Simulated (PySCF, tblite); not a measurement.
# C₄H₁₂N₂SeSi: geometry, infrared bands and NMR shifts

Wanted: the infrared bands and NMR shifts of C₄H₁₂N₂SeSi (`C=C[Se][SiH](NC)NC`), by calculation.

Computed with tblite 0.8.0 and PySCF 2.14.0, with density-fitted response routines of our own, on a single molecule in the gas phase. Atoms are numbered from 0 throughout.

## Step 1: Starting geometry

20 atoms, charge 0, multiplicity 1; geometry from: force field or distance geometry start.

Bonds of the start (Å): C0–C1 1.34, C1–Se2 1.93, Se2–Si3 2.30, Si3–N4 1.77, N4–C5 1.46, Si3–N6 1.79, N6–C7 1.44, C0–H8 1.10, C0–H9 1.06, C1–H10 1.08, Si3–H11 1.47, N4–H12 1.05, C5–H13 1.10, C5–H14 1.11, C5–H15 1.11, N6–H16 1.04, C7–H17 1.09, C7–H18 1.11, C7–H19 1.11.

## Step 2: Geometry optimisation with GFN2-xTB

The job: settings as JSON, then the geometry in Å.

```
{"job": {"kind": "relax", "xc": "GFN2-xTB", "basis": "xTB"}, "charge": 0, "multiplicity": 1}
C      2.705500    -2.433100     0.126100
C      2.631400    -1.266800    -0.532700
Se     1.901600     0.232300     0.449200
Si    -0.242600     0.677100    -0.238300
N     -0.674800     2.294600     0.335000
C     -1.004900     3.200400    -0.755600
N     -1.342400    -0.477100     0.566600
C     -1.242800    -1.822500     0.074400
H      2.318400    -2.413000     1.159500
H      3.073800    -3.340700    -0.268400
H      2.975100    -1.142900    -1.548500
H     -0.428000     0.502500    -1.681500
H     -1.387700     2.308000     1.104000
H     -2.015100     3.638700    -0.672100
H     -1.012700     2.608700    -1.694500
H     -0.251800     4.005900    -0.867900
H     -2.320900    -0.134600     0.665300
H     -0.180400    -2.066500    -0.020900
H     -1.740200    -1.861600    -0.919700
H     -1.766600    -2.499000     0.775000
```

Command:

```
$ OMP_NUM_THREADS=1 python probes_run.py task.json out
```

This one command runs all jobs of the session in turn.

Output:

```text
step      E/eV     max force
  0    -691.62800    1.930
  1    -691.79865    1.313
  2    -691.86582    0.881
  3    -691.91255    0.630
  4    -691.95334    0.555
  5    -691.99028    0.588
  6    -692.03370    0.547
  7    -692.06599    0.555
  8    -692.09322    0.349
  9    -692.11539    0.376
 10    -692.13995    0.455
 11    -692.16444    0.511
 12    -692.19000    0.470
 13    -692.21481    0.376
 14    -692.23679    0.301
 15    -692.25680    0.430
 16    -692.25486    0.993
 17    -692.28242    0.251
 18    -692.29072    0.201
 19    -692.30559    0.218
 20    -692.31023    0.196
 21    -692.31572    0.139
 22    -692.31822    0.139
 23    -692.32083    0.152
 24    -692.32357    0.154
 25    -692.32595    0.101
 26    -692.32806    0.122
 27    -692.33075    0.193
 28    -692.33417    0.215
 29    -692.33789    0.169
 30    -692.34135    0.116
 31    -692.34471    0.160
 32    -692.34881    0.240
 33    -692.35432    0.281
 34    -692.35969    0.200
 35    -692.36356    0.175
 36    -692.36668    0.138
 37    -692.36999    0.172
 38    -692.37377    0.158
 39    -692.37722    0.135
 40    -692.37984    0.142
 41    -692.38218    0.148
 42    -692.38520    0.201
 43    -692.38884    0.190
 44    -692.39196    0.212
 45    -692.39483    0.164
 46    -692.39725    0.126
 47    -692.40011    0.113
 48    -692.40192    0.114
 49    -692.40368    0.105
 50    -692.40513    0.116
 51    -692.40731    0.137
 52    -692.40992    0.158
 53    -692.41263    0.178
 54    -692.41470    0.137
 55    -692.41671    0.131
 56    -692.41884    0.110
 57    -692.42144    0.140
 58    -692.42417    0.153
 59    -692.42630    0.104
 60    -692.42772    0.067
 61    -692.42875    0.086
 62    -692.42958    0.070
 63    -692.43033    0.068
 64    -692.43100    0.060
 65    -692.43163    0.054
 66    -692.43240    0.066
 67    -692.43343    0.095
 68    -692.43454    0.096
 69    -692.43544    0.062
 70    -692.43593    0.062
 71    -692.43637    0.059
 72    -692.43686    0.063
 73    -692.43742    0.061
 74    -692.43798    0.063
 75    -692.43864    0.074
 76    -692.43960    0.091
 77    -692.44106    0.117
 78    -692.44281    0.100
 79    -692.44434    0.078
 80    -692.44547    0.072
 81    -692.44657    0.090
 82    -692.44784    0.119
 83    -692.44919    0.101
 84    -692.45036    0.077
 85    -692.45136    0.065
 86    -692.45226    0.064
 87    -692.45375    0.079
 88    -692.45525    0.092
 89    -692.45666    0.117
 90    -692.45782    0.123
 91    -692.45903    0.098
 92    -692.46006    0.147
 93    -692.46122    0.094
 94    -692.46240    0.064
 95    -692.46364    0.064
 96    -692.46427    0.072
 97    -692.46469    0.056
 98    -692.46503    0.043
 99    -692.46546    0.073
100    -692.46611    0.050
101    -692.46665    0.053
102    -692.46717    0.055
103    -692.46775    0.049
104    -692.46825    0.067
105    -692.46852    0.051
106    -692.46868    0.078
107    -692.46897    0.033
108    -692.46934    0.029
109    -692.46975    0.041
110    -692.46995    0.027
111    -692.47007    0.027
112    -692.47020    0.025
113    -692.47039    0.043
114    -692.47062    0.057
115    -692.47088    0.054
116    -692.47117    0.034
117    -692.47152    0.040
118    -692.47201    0.064
119    -692.47275    0.091
120    -692.47365    0.084
121    -692.47440    0.056
122    -692.47494    0.048
123    -692.47535    0.044
124    -692.47572    0.055
125    -692.47617    0.047
126    -692.47660    0.041
127    -692.47700    0.052
128    -692.47735    0.066
129    -692.47776    0.052
130    -692.47807    0.043
131    -692.47852    0.048
132    -692.47896    0.047
133    -692.47945    0.082
134    -692.47996    0.063
135    -692.48082    0.070
136    -692.48173    0.097
137    -692.48267    0.169
138    -692.48395    0.065
139    -692.48485    0.065
140    -692.48559    0.049
141    -692.48623    0.053
142    -692.48663    0.046
143    -692.48701    0.046
144    -692.48737    0.045
145    -692.48777    0.040
146    -692.48815    0.039
147    -692.48861    0.038
148    -692.48919    0.064
149    -692.49006    0.106
150    -692.49125    0.140
151    -692.49291    0.145
152    -692.49421    0.103
153    -692.49538    0.056
154    -692.49574    0.081
155    -692.49622    0.099
156    -692.49654    0.038
157    -692.49676    0.027
158    -692.49701    0.058
159    -692.49724    0.044
160    -692.49743    0.031
161    -692.49770    0.034
162    -692.49788    0.038
163    -692.49810    0.033
164    -692.49836    0.040
165    -692.49868    0.039
166    -692.49899    0.041
167    -692.49922    0.036
168    -692.49938    0.040
169    -692.49948    0.027
170    -692.49957    0.030
171    -692.49967    0.028
172    -692.49979    0.032
173    -692.49995    0.025
174    -692.50011    0.026
175    -692.50026    0.036
176    -692.50048    0.044
177    -692.50071    0.035
178    -692.50094    0.033
179    -692.50115    0.036
180    -692.50135    0.033
181    -692.50152    0.043
182    -692.50165    0.017
183    -692.50169    0.011
184    -692.50170    0.009
```

Relaxation path: (not every step is listed)

| step | energy from step 0 (eV) | largest force (eV/Å) |
| --- | --- | --- |
| 0 | 0.0000 | 1.9305 |
| 1 | -0.1706 | 1.3125 |
| 2 | -0.2378 | 0.8806 |
| 3 | -0.2845 | 0.6298 |
| 4 | -0.3253 | 0.5551 |
| 5 | -0.3623 | 0.5881 |
| 6 | -0.4057 | 0.5468 |
| 7 | -0.4380 | 0.5554 |
| 8 | -0.4652 | 0.3493 |
| 25 | -0.6979 | 0.1015 |
| 42 | -0.7572 | 0.2010 |
| 59 | -0.7983 | 0.1037 |
| 76 | -0.8116 | 0.0915 |
| 93 | -0.8332 | 0.0939 |
| 110 | -0.8419 | 0.0272 |
| 127 | -0.8490 | 0.0520 |
| 144 | -0.8594 | 0.0453 |
| 161 | -0.8697 | 0.0336 |
| 178 | -0.8729 | 0.0334 |
| 179 | -0.8732 | 0.0357 |
| 180 | -0.8733 | 0.0330 |
| 181 | -0.8735 | 0.0432 |
| 182 | -0.8736 | 0.0172 |
| 183 | -0.8737 | 0.0108 |
| 184 | -0.8737 | 0.0091 |

Distances of close pairs at the start and the end, largest changes first:

| bond | before (Å) | after (Å) | change (Å) |
| --- | --- | --- | --- |
| Si3–N6 | 1.786 | 1.716 | -0.070 |
| Si3–N4 | 1.770 | 1.714 | -0.056 |
| N4–H12 | 1.049 | 1.009 | -0.040 |
| N6–H16 | 1.041 | 1.009 | -0.033 |
| C1–Se2 | 1.935 | 1.904 | -0.031 |
| C0–H8 | 1.104 | 1.077 | -0.027 |
| C5–H14 | 1.110 | 1.088 | -0.022 |
| C0–H9 | 1.056 | 1.078 | +0.022 |

The final coordinates are the input of the step that follows.

## Step 3: Harmonic vibrations with GFN2-xTB

The job: settings as JSON, then the geometry in Å.

```
{"job": {"kind": "ir", "xc": "GFN2-xTB", "basis": "xTB"}, "charge": 0, "multiplicity": 1}
C      3.026840    -2.080511    -0.017429
C      2.071926    -1.265184    -0.429573
Se     1.511742     0.283412     0.525985
Si    -0.538557     0.545537    -0.508446
N     -1.275235     2.070024    -0.241544
C     -0.592595     3.290759    -0.594836
N     -1.640460    -0.580429     0.171240
C     -1.335546    -1.975406     0.371240
H      3.544332    -1.921412     0.913742
H      3.324184    -2.935878    -0.601459
H      1.549052    -1.416746    -1.364534
H     -0.258527     0.454656    -1.950939
H     -1.791274     2.171501     0.619536
H     -1.299469     4.120617    -0.615708
H     -0.163105     3.174223    -1.587195
H      0.217301     3.536504     0.101644
H     -2.615495    -0.434209    -0.041590
H     -0.297198    -2.066828     0.686410
H     -1.472093    -2.571754    -0.537635
H     -1.970968    -2.388197     1.156045
```

Output:

```text
mode    cm-1     km/mol
  1      29.0      0.94
  2      49.2      1.48
  3      67.3      0.19
  4      74.6      0.04
  5     101.9      2.11
  6     110.8      0.79
  7     135.4      1.38
  8     156.1      0.49
  9     173.0      1.49
 10     224.5      9.15
 11     295.9     12.93
 12     302.6     26.03
 13     330.6      1.67
 14     352.9     23.86
 15     506.5     98.77
 16     535.3      2.27
 17     546.3    178.02
 18     563.8      5.63
 19     655.2    130.94
 20     687.5    256.29
 21     805.9    205.55
 22     842.3     77.43
 23     852.9     12.67
 24     982.3     26.25
 25     993.3      3.53
 26    1058.1     58.18
 27    1066.4     10.92
 28    1111.9      7.74
 29    1113.6      4.68
 30    1158.6    137.12
 31    1166.2     11.76
 32    1229.9     53.44
 33    1349.8     19.18
 34    1352.5    134.69
 35    1377.8      6.10
 36    1422.5      0.51
 37    1424.9      1.53
 38    1486.2      2.61
 39    1492.9      5.22
 40    1499.1      4.42
 41    1501.6      1.32
 42    1635.9     69.31
 43    2149.6    275.69
 44    2905.2     61.89
 45    2911.5     55.82
 46    2985.0     47.05
 47    2989.7     52.78
 48    3015.4     22.91
 49    3026.9     23.96
 50    3029.2     26.72
 51    3089.9     12.09
 52    3121.6     29.41
 53    3440.3     14.14
 54    3443.4      0.30
```

Which atoms move in the most intense modes:

| cm⁻¹ | km/mol | atoms |
| --- | --- | --- |
| 506 | 98.8 | H16 72 %, N6 16 % |
| 546 | 178.0 | H12 72 %, N4 16 % |
| 655 | 130.9 | H11 91 % |
| 688 | 256.3 | H11 92 % |
| 806 | 205.6 | Si3 33 %, N6 26 %, N4 11 % |
| 1159 | 137.1 | N4 26 %, C5 23 %, N6 14 %, C7 12 % |
| 1352 | 134.7 | H12 41 %, N4 22 % |
| 2150 | 275.7 | H11 97 % |

## Step 4: Nuclear shieldings: PBE0/pcSseg-1

The job, as its differences from that of step 3:

```diff
@@ -1,2 +1,2 @@
-{"job": {"kind": "ir", "xc": "GFN2-xTB", "basis": "xTB"}, "charge": 0, "multiplicity": 1}
+{"job": {"kind": "nmr", "xc": "PBE0", "basis": "pcSseg-1"}, "charge": 0, "multiplicity": 1}
 C      3.026840    -2.080511    -0.017429
```

With the program's defaults for keys left out, this is: GIAO PBE0/pcSseg-1 NMR shielding, non-relativistic, gas phase.

Output:

```text
coarse grid: 74368 points
cycle   1  E = -2959.1331316833  dE = -2.005e-01  |g| = 8.327e-01  |ddm| = 4.137e+00
cycle   2  E = -2959.1001864062  dE =  3.295e-02  |g| = 7.604e-01  |ddm| = 1.065e+00
cycle   3  E = -2959.1979571385  dE = -9.777e-02  |g| = 2.047e-01  |ddm| = 7.935e-01
cycle   4  E = -2959.2072416051  dE = -9.284e-03  |g| = 4.424e-02  |ddm| = 2.238e-01
cycle   5  E = -2959.2076260590  dE = -3.845e-04  |g| = 1.903e-02  |ddm| = 4.802e-02
cycle   6  E = -2959.2077144494  dE = -8.839e-05  |g| = 3.482e-03  |ddm| = 1.640e-02
cycle   7  E = -2959.2077172179  dE = -2.768e-06  |g| = 1.079e-03  |ddm| = 3.705e-03
final grid: 156280 points
cycle   8  E = -2959.2077724412  dE =  9.697e-08  |g| = 1.341e-03  |ddm| = 2.902e-03
cycle   9  E = -2959.2077720295  dE =  4.117e-07  |g| = 1.831e-03  |ddm| = 2.733e-03
cycle  10  E = -2959.2077728554  dE = -8.259e-07  |g| = 2.633e-04  |ddm| = 1.649e-03
cycle  11  E = -2959.2077728719  dE = -1.657e-08  |g| = 1.983e-05  |ddm| = 1.970e-04
cycle  12  E = -2959.2077728720  dE = -8.458e-11  |g| = 6.243e-06  |ddm| = 2.602e-05
converged SCF energy = -2959.2077728720

GIAO shielding tensors (ppm)
atom      isotropic    diamagn.    paramagn.     s11        s22        s33       span
  0 C       60.881     252.252    -191.371    -58.665     81.958    159.350    218.015
  1 C       45.992     259.006    -213.014    -64.580     46.700    155.856    220.436
  2 Se    1750.067    3005.288   -1255.221   1378.875   1722.940   2148.387    769.513
  3 Si     354.734     882.095    -527.362    304.421    359.104    400.677     96.255
  4 N      239.230     326.338     -87.108    205.684    247.291    264.716     59.033
  5 C      156.766     241.829     -85.063    131.902    152.656    185.742     53.840
  6 N      235.754     323.973     -88.219    203.913    226.410    276.939     73.026
  7 C      157.288     244.819     -87.531    135.511    151.198    185.157     49.646
  8 H       25.766      31.073      -5.306     21.834     23.875     31.590      9.756
  9 H       25.772      28.320      -2.548     21.563     24.614     31.139      9.576
 10 H       25.211      33.106      -7.895     22.163     22.837     30.632      8.469
 11 H       25.697      31.586      -5.888     22.245     23.663     31.183      8.937
 12 H       31.499      34.902      -3.402     22.659     31.187     40.652     17.993
 13 H       28.975      25.959       3.016     23.538     26.634     36.754     13.216
 14 H       28.953      28.330       0.623     25.173     26.845     34.842      9.669
 15 H       28.920      28.836       0.084     22.933     28.334     35.493     12.560
 16 H       31.266      33.203      -1.937     21.270     30.584     41.946     20.677
 17 H       28.550      31.496      -2.946     22.722     30.758     32.171      9.449
 18 H       29.168      29.393      -0.225     24.405     26.385     36.714     12.310
 19 H       29.072      28.732       0.340     23.840     26.663     36.713     12.873
```

Run time: 1.7 min. Hardware: 1 thread of Arm Neoverse N1, shared host; peak memory 1 GiB.

Shifts follow as δ = σ(reference) − σ, with reference shieldings (ppm) from runs at the same level and on the same kind of geometry: 1H TMS 31.72, 13C TMS 186.9, 29Si TMS 349.2, 15N NH3 267.7, 77Se Me2Se 1758. The references are single molecules in the gas phase, so shifts against H2O, NH3, PH3, H3PO4 or CFCl3 are not on the usual liquid scales and can be off by tens of ppm. Atoms listed in one row are averaged.

| atoms | environment | σ (ppm) | δ (ppm) |
| --- | --- | --- | --- |
| C1 | alkene CH | 46.0 | 140.9 |
| C0 | terminal =CH2 carbon | 60.9 | 126.0 |
| C5, C7 | methyl carbon bonded to N | 157.0 | 29.9 |
| H10 | hydrogen on an alkene CH | 25.21 | 6.51 |
| H11 | hydrogen on a silicon bonded to 2 N, Se | 25.70 | 6.02 |
| H8 | hydrogen on a terminal =CH2 carbon | 25.77 | 5.95 |
| H9 | hydrogen on a terminal =CH2 carbon | 25.77 | 5.95 |
| H13, H14, H15, H17, H18, H19 | hydrogen on a methyl carbon bonded to N | 28.94 | 2.78 |
| H12, H16 | hydrogen on a nitrogen bonded to C, Si | 31.38 | 0.33 |
| Se2 | selenium bonded to C, Si | 1750 | 8 |
| Si3 | silicon bonded to 2 N, Se, H | 354.7 | -5.6 |
| N4, N6 | nitrogen bonded to C, Si, H | 237.5 | 30.2 |

Charges from the same density, by scheme (e):

| atoms | Mulliken | IAO | Hirshfeld | ESP fit |
| --- | --- | --- | --- | --- |
| C0 | -0.12 | -0.33 | -0.11 | -0.35 |
| C1 | -0.32 | -0.27 | -0.07 | -0.23 |
| Se2 | -0.32 | -0.10 | -0.04 | -0.15 |
| Si3 | 0.97 | 1.01 | 0.37 | 0.52 |
| N4, N6 | -0.68 | -0.68 | -0.25 | -0.63 |
| C5, C7 | -0.11 | -0.30 | -0.07 | -0.03 |

Mayer bond orders: C0–C1 1.91, C1–Se2 1.05, Se2–Si3 0.83, Si3–N4 1.04, N4–C5 0.97, Si3–N6 1.01, N6–C7 0.97.

The fields below are evaluated on a grid from the run's orbitals.

Frontier orbitals at PBE0/pcSseg-1, with the share of their density that lies nearest to each atom:

| orbital | energy (eV) | lies on |
| --- | --- | --- |
| HOMO | -6.19 | Se2 62 %; C0 17 %; C1 7 % |
| LUMO | 0.12 | C0, C1 about 26 % each; Se2 11 %; H8, H9, H10 about 8 % each |

ELF in a plane through or near 8 of the atoms.

Ten even steps from ' ' (0.00) to '@' (1.00):
```
                                                        
                                                        
                                                        
                                                        
            ..----..    ..====..                        
          ::--++**==::..==####++      ....              
      ..**%%##--####**==**%%%%**    ..====..            
      --%%@@%%==##----##++**##==    --**==++%%@@**      
      ..++######@@::--**==**%%++::..--::**@@@@@@@@      
          ::--**##**++::==%%==....%%**%%**%%@@@@@@      
            ....          ::  **..%%::****    ..        
                  ##%%++  ++%%++::==**##++..            
                ::%%@@##++**::**--  ..--::              
                  --++++::%%==@@%%..                    
                  ..==**++::**@@@@++                    
                  ..==##++  ..%%%%::                    
                    ::==::                              
                                                        
                                                        
                                                        
```
The map spans 13.7 Å across and 11.3 Å up, centred on the molecule. Atoms in the plane (x, y in Å): C0 (-3.3, 1.7), C1 (-2.1, 1.3), N4 (2.4, -0.2), C5 (3.2, 1.1), N6 (0.2, -1.8), C7 (-1.1, -2.2), H13 (4.3, 0.8), H16 (0.8, -2.5).

log10 of the density (e/Å³) in the same plane.

Values, 10 rows by 14 columns:
```
-4.0 -4.0 -4.0 -4.0 -4.0 -4.0 -4.0 -4.0 -4.0 -4.0 -4.0 -4.0 -4.0 -4.0
-4.0 -4.0 -4.0 -3.7 -3.6 -4.0 -3.9 -4.0 -4.0 -4.0 -4.0 -4.0 -4.0 -4.0
-4.0 -4.0 -2.7 -1.8 -1.7 -2.0 -1.9 -2.0 -2.7 -2.8 -2.6 -3.2 -4.0 -4.0
-4.0 -3.1 -1.3 -0.1  0.0 -0.4 -0.5 -0.7 -1.7 -1.2 -0.6 -1.5 -2.6 -4.0
-4.0 -3.1 -1.5 -0.4  0.0  0.2 -0.3 -0.3 -0.8 -0.4  2.0  0.2 -1.5 -3.5
-4.0 -4.0 -3.1 -2.2 -1.7 -1.3 -1.1 -0.2  0.1  0.7 -0.3 -1.5 -2.5 -4.0
-4.0 -4.0 -4.0 -3.4 -1.6 -0.1 -0.1  1.0 -0.5 -1.2 -1.5 -2.9 -4.0 -4.0
-4.0 -4.0 -4.0 -3.7 -2.0 -0.3 -0.1 -0.3 -0.5 -2.4 -3.6 -4.0 -4.0 -4.0
-4.0 -4.0 -4.0 -4.0 -2.8 -1.7 -1.6 -2.3 -2.5 -3.7 -4.0 -4.0 -4.0 -4.0
-4.0 -4.0 -4.0 -4.0 -4.0 -3.6 -3.6 -4.0 -4.0 -4.0 -4.0 -4.0 -4.0 -4.0
```
The map spans 13.7 Å across and 11.3 Å up, centred on the molecule. Atoms in the plane (x, y in Å): C0 (-3.3, 1.7), C1 (-2.1, 1.3), N4 (2.4, -0.2), C5 (3.2, 1.1), N6 (0.2, -1.8), C7 (-1.1, -2.2), H13 (4.3, 0.8), H16 (0.8, -2.5).

On the surface of density 0.002 e/bohr³ the electrostatic potential runs from -1.04 V near N6 to 1.41 V near H16.

## Step 5: Outcome

```
                                                               quantity                                   value
                              strongest single infrared mode (GFN2-xTB)                   2150 cm⁻¹, 276 km/mol
                                           zero-point energy (GFN2-xTB)                           98.5 kcal/mol
13C shifts against TMS (PBE0/pcSseg-1, means over atoms taken as alike)                  140.9, 126.0, 29.9 ppm
 1H shifts against TMS (PBE0/pcSseg-1, means over atoms taken as alike)  6.51, 6.02, 5.95, 5.95, 2.78, 0.33 ppm
                              77Se shifts against Me2Se (PBE0/pcSseg-1)                                   8 ppm
                                29Si shifts against TMS (PBE0/pcSseg-1)                                -5.6 ppm
15N shifts against NH3 (PBE0/pcSseg-1, means over atoms taken as alike)                                30.2 ppm
                                  surface potential, least and greatest                      -1.04 V and 1.41 V
```

What this shows: Over 184 steps the energy fell by 0.874 eV; of the close pairs, Si3–N6 changed most, 1.786 to 1.716 Å. All 54 modes are real, so the xTB geometry is a minimum. The strongest single mode, at 2150 cm⁻¹, moves mainly H11. GFN2-xTB is a fitted tight-binding method: band positions and strengths are rough. Its intensities can rank the bands wrongly. C1 (alkene CH) lies farthest downfield among carbon, at 140.9 ppm; the olefinic region. The most deshielded hydrogen is H10 (hydrogen on an alkene CH), at 6.51 ppm: attached to an sp2 carbon and in the plane of the double bond. At PBE0/pcSseg-1: Shielding is most anisotropic at Se2 (span 770 ppm, paramagnetic term -1255 ppm). Spin-orbit coupling is left out, which matters for shieldings and couplings at and beside the heavy atoms.
